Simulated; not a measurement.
This script for a rigid scan of one bond length of AlAsH3N, SMILES [NH]1[AlH][AsH]1 with the Python package of the program (0.2.0) holds a mistake.

The script, `alash3n_scan.py`:
```python
"""Stretching a bond of AlAsH3N, the rest held rigid."""

from dataclasses import dataclass

import dft
from ase import Atoms
import matplotlib.pyplot as plt
import numpy as np


@dataclass
class Options:
    basis_set: str = "def2-SVP"
    functional: str = "r2scan"


settings = Options()


def main() -> None:
    atoms = Atoms(["N", "Al", "As", "H", "H", "H"], positions=[
        [-0.4282, -1.0161, -0.3118],
        [0.4052, 0.6445, -0.8248],
        [0.6453, -0.6944, 1.1616],
        [-1.3707, -0.697, -0.0368],
        [1.155, 1.4931, -1.9683],
        [-0.3645, 0.2058, 1.9339],
    ])
    mol = dft.Crystal.molecule_from_ase(atoms)

    symbols = [site.symbol for site in mol.cartesian_sites]
    start = np.array([site.position_ang for site in mol.cartesian_sites])
    axis = (start[5] - start[2]) / np.linalg.norm(start[5] - start[2])
    moving = [5]
    lengths, energies = [1.371, 1.433, 1.495, 1.558, 1.62, 1.682, 1.745, 1.838], []
    for length in lengths:
        xyz = start.copy()
        xyz[moving] += (length - np.linalg.norm(start[5] - start[2])) * axis
        point = dft.Crystal.molecule()
        for symbol, place in zip(symbols, xyz):
            point = point.atom(symbol, place.tolist())
        setup = point.calculation().basis(gaussian=settings.basis_set).functional(settings.functional)
        data = setup.report
        energies.append(data["free_energy_ev"])
        print(f"r = {length:6.3f} A  E = {energies[-1]:.5f} eV  <S^2> = {abs(data['mean_field']['state']['spin_squared']):.3f}")

    # quartic fit about the minimum
    fit = np.polynomial.Polynomial.fit(lengths, np.array(energies) - min(energies), 4).convert()
    roots = [r.real for r in fit.deriv().roots() if abs(r.imag) < 1e-9 and fit.deriv(2)(r.real) > 0]
    r_e = min(roots, key=lambda r: abs(r - lengths[int(np.argmin(energies))]))
    print(f"minimum of the fit at {r_e:.4f} A, force constant {fit.deriv(2)(r_e):.2f} eV/A^2")
    plt.figure(figsize=(4.5, 3))
    plt.plot(lengths, np.array(energies) - min(energies), "o-")
    plt.xlabel("bond length (A)")
    plt.ylabel("E - E(min) (eV)")
    plt.tight_layout()
    plt.savefig("scan.png", dpi=100)


if __name__ == "__main__":
    main()
```

`python alash3n_scan.py` gives:
```text
Traceback (most recent call last):
  File "alash3n_scan.py", line 61, in <module>
    main()
    ~~~~^^
  File "alash3n_scan.py", line 43, in main
    data = setup.report
           ^^^^^^^^^^^^
AttributeError: 'Calculation' object has no attribute 'report'
```

Find the fault and give the corrected script.

The fault: the calculation is never run. The correction:

```diff
--- before
+++ after
@@ -42,3 +42,3 @@
         setup = point.calculation().basis(gaussian=settings.basis_set).functional(settings.functional)
-        data = setup.report
+        data = setup.run(threads=1, pin="off").report
         energies.append(data["free_energy_ev"])
```

After the fix:

```console
$ python alash3n_scan.py
r =  1.371 A  E = -68962.83752 eV  <S^2> = 0.000
r =  1.433 A  E = -68963.04096 eV  <S^2> = 0.000
r =  1.495 A  E = -68963.14254 eV  <S^2> = 0.000
r =  1.558 A  E = -68963.16742 eV  <S^2> = 0.000
r =  1.620 A  E = -68963.13461 eV  <S^2> = 0.000
r =  1.682 A  E = -68963.06013 eV  <S^2> = 0.000
r =  1.745 A  E = -68962.95371 eV  <S^2> = 0.000
r =  1.838 A  E = -68962.75914 eV  <S^2> = 0.000
minimum of the fit at 1.5499 A, force constant 15.40 eV/A^2
```

Total energies depend on the basis set; only differences at equal settings carry meaning. The rest of the molecule is held rigid at a force-field or estimated start geometry, and the basis set is modest; single-reference methods fail as a bond breaks. The orbitals are restricted, so S² is zero by construction. The whole script took 17 s on 1 thread of Intel(R) Xeon(R) 6975P-C (Granite Rapids) (shared host), peak memory 0.24 GiB.

(Lines on the test bed's own set-up are left out of the output.)
